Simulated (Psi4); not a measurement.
**BMK/def2-SVP (density fitting, core potential) run of SnH2 (SMILES [H][Sn][H])**

Aim: the electrostatic solvation energy at fixed shape (ddCOSMO, acetonitrile) of SnH2 at BMK/def2-SVP (density fitting, core potential), from 2 runs. 

The calculation is run with Psi4 1.11.

5 further runs of the same task are left out: 3 that didn't finish, 2 set aside as unsound or not needed.

**1. The system as given**

SnH2: 3 atoms, total charge 0, spin state singlet. SMILES: `[H][Sn][H]`. The shape comes from GFN2-xTB, which is rough for such elements, and wasn't checked as a minimum.

Bond lengths: Sn1–H2 1.800 Å, Sn1–H3 1.800 Å. Angles: H2–Sn1–H3 87.0°.

**2. The energy at BMK/def2-SVP (density fitting, core potential)**

The input, job.in:

```
memory 1600 mb

molecule system {
  0 1
  Sn     0.00975099    -0.01674297    -1.64419401
  H      2.33660856    -0.03358043     0.83678963
  H     -2.34635955     0.05032341     0.80740438
  units bohr
  symmetry c1
}

set basis def2-SVP
set scf_type mem_df

energy('bmk')
print_variables()
```

On the command line:

```console
$ psi4 job.in job.out -n 1
```

job.out:

```text
[...]
    !!!  WARNING: ECP capability is in beta. Please check occupations closely.  !!!
[...]
  Running in c1 symmetry.
[...]
  Nuclear repulsion =   13.150224990477998
[...]
  Multiplicity = 1
[...]
  Nalpha       = 12
  Nbeta        = 12
[...]
    Number of basis functions: 36
[...]
   @DF-RKS iter   1:  -214.57769766460831   -1.48033e+00   5.70962e-03 ADIIS/DIIS
[...]
   @DF-RKS iter   6:  -214.60710595461364   -3.59210e-07   6.88310e-07 DIIS
[...]
    Orbital Energies [Eh]
    ---------------------
    Doubly Occupied:
       1A     -5.230048     2A     -3.550356     3A     -3.541297
       4A     -3.538227     5A     -1.076430     6A     -1.072979
       7A     -1.069763     8A     -1.063663     9A     -1.059224
      10A     -0.515989    11A     -0.318828    12A     -0.263516
[...]
  @DF-RKS Final Energy:  -214.60710595461364
   => Energetics <=
    Nuclear Repulsion Energy =             13.1502249904779980
    One-Electron Energy =                -403.0705367557343948
    Two-Electron Energy =                 185.7288723485729918
    DFT Exchange-Correlation Energy =     -10.4156665379302744
    Empirical Dispersion Energy =           0.0000000000000000
    VV10 Nonlocal Energy =                  0.0000000000000000
    Total Energy =                       -214.6071059546136439
[...]
 Multipole Moments:
 ------------------------------------------------------------------------------------
     Multipole            Electronic (a.u.)      Nuclear  (a.u.)        Total (a.u.)
 ------------------------------------------------------------------------------------
 L = 1.  Multiply by 2.5417464519 to convert [e a0] to [Debye]
 Dipole X            :         -0.0260961            0.0241694           -0.0019267
 Dipole Y            :         -4.3121391            3.9541868           -0.3579523
 Dipole Z            :         -0.0000105           -0.0000000           -0.0000105
 Magnitude           :                                                    0.3579575
[...]
```

It took 4.5 s on 1 thread of Intel Xeon Platinum 8259CL at 2.50GHz (Skylake/Cascade Lake), shared host; peak memory 0.37 GiB.

**3. A single-point energy at BMK/def2-SVP (density fitting, core potential, ddCOSMO acetonitrile)**

The input, input.dat:

```
memory 1600 mb

molecule {
  Sn
  H 1 R2
  H 1 R3 2 A3

  R2 = 1.799967
  R3 = 1.799676
  A3 = 87.03228
  symmetry c1
}

set basis def2-SVP
set scf_type mem_df
set ddx true
set ddx_model cosmo
set ddx_solvent acetonitrile
set ddx_radii_set uff

energy("bmk")
```

On the command line:

```console
$ psi4 -n 1 input.dat output.dat
```

output.dat:

```text
[...]
    !!!  WARNING: ECP capability is in beta. Please check occupations closely.  !!!
[...]
  Running in c1 symmetry.
[...]
  Nuclear repulsion =   13.150227248529456
[...]
  Multiplicity = 1
[...]
  Nalpha       = 12
  Nbeta        = 12
[...]
    Number of basis functions: 36
[...]
   @DF-RKS iter   1:  -214.58324057006161   -1.43913e+00   5.78827e-03 DIIS/ADIIS
[...]
   @DF-RKS iter   7:  -214.61378903142591   -2.38300e-08   8.06401e-08 DIIS
[...]
    Orbital Energies [Eh]
    ---------------------
    Doubly Occupied:
       1A     -5.227332     2A     -3.546919     3A     -3.538851
       4A     -3.535867     5A     -1.072852     6A     -1.069721
       7A     -1.066643     8A     -1.061676     9A     -1.057173
      10A     -0.513896    11A     -0.320947    12A     -0.263123
[...]
  @DF-RKS Final Energy:  -214.61378903142591
   => Energetics <=
    Nuclear Repulsion Energy =             13.1502272485294558
    One-Electron Energy =                -402.9421497524596703
    Two-Electron Energy =                 185.6028043814249884
    DFT Exchange-Correlation Energy =     -10.4171341633598562
    Empirical Dispersion Energy =           0.0000000000000000
    VV10 Nonlocal Energy =                  0.0000000000000000
    DD Solvation Energy =                 -0.0075367455608206
    Total Energy =                       -214.6137890314259096
[...]
 Multipole Moments:
 ------------------------------------------------------------------------------------
     Multipole            Electronic (a.u.)      Nuclear  (a.u.)        Total (a.u.)
 ------------------------------------------------------------------------------------
 L = 1.  Multiply by 2.5417464519 to convert [e a0] to [Debye]
 Dipole X            :          3.1056089           -2.7225206            0.3830883
 Dipole Y            :          3.2719919           -2.8677608            0.4042311
 Dipole Z            :          0.0000001            0.0000000            0.0000001
 Magnitude           :                                                    0.5569195
[...]
```

It took 5.4 s on 1 thread of Intel Xeon Platinum 8259CL at 2.50GHz (Skylake/Cascade Lake), shared host; peak memory 0.38 GiB.

**4. Outcome**

At BMK/def2-SVP (density fitting, core potential):

```
                                         quantity          value
                          gas phase: total energy  -214.60711 Eh
                         gas phase: dipole moment         0.91 D
                           gas phase: HOMO energy       -7.17 eV
                           gas phase: LUMO energy       -2.35 eV
                         gas phase: HOMO–LUMO gap        4.82 eV
              ddCOSMO, acetonitrile: total energy  -214.61379 Eh
             ddCOSMO, acetonitrile: dipole moment         1.42 D
               ddCOSMO, acetonitrile: HOMO energy       -7.16 eV
               ddCOSMO, acetonitrile: LUMO energy       -1.94 eV
             ddCOSMO, acetonitrile: HOMO–LUMO gap        5.22 eV
ddCOSMO, acetonitrile: solvent term in the energy   -19.8 kJ/mol
 energy change from gas to solvent at fixed shape      -0.182 eV
```

What this shows: The solvent model (ddCOSMO, acetonitrile) lowers the energy by 0.18 eV (−4.2 kcal/mol) at the same shape. It holds the electrostatic part alone, without cavity or dispersion terms.
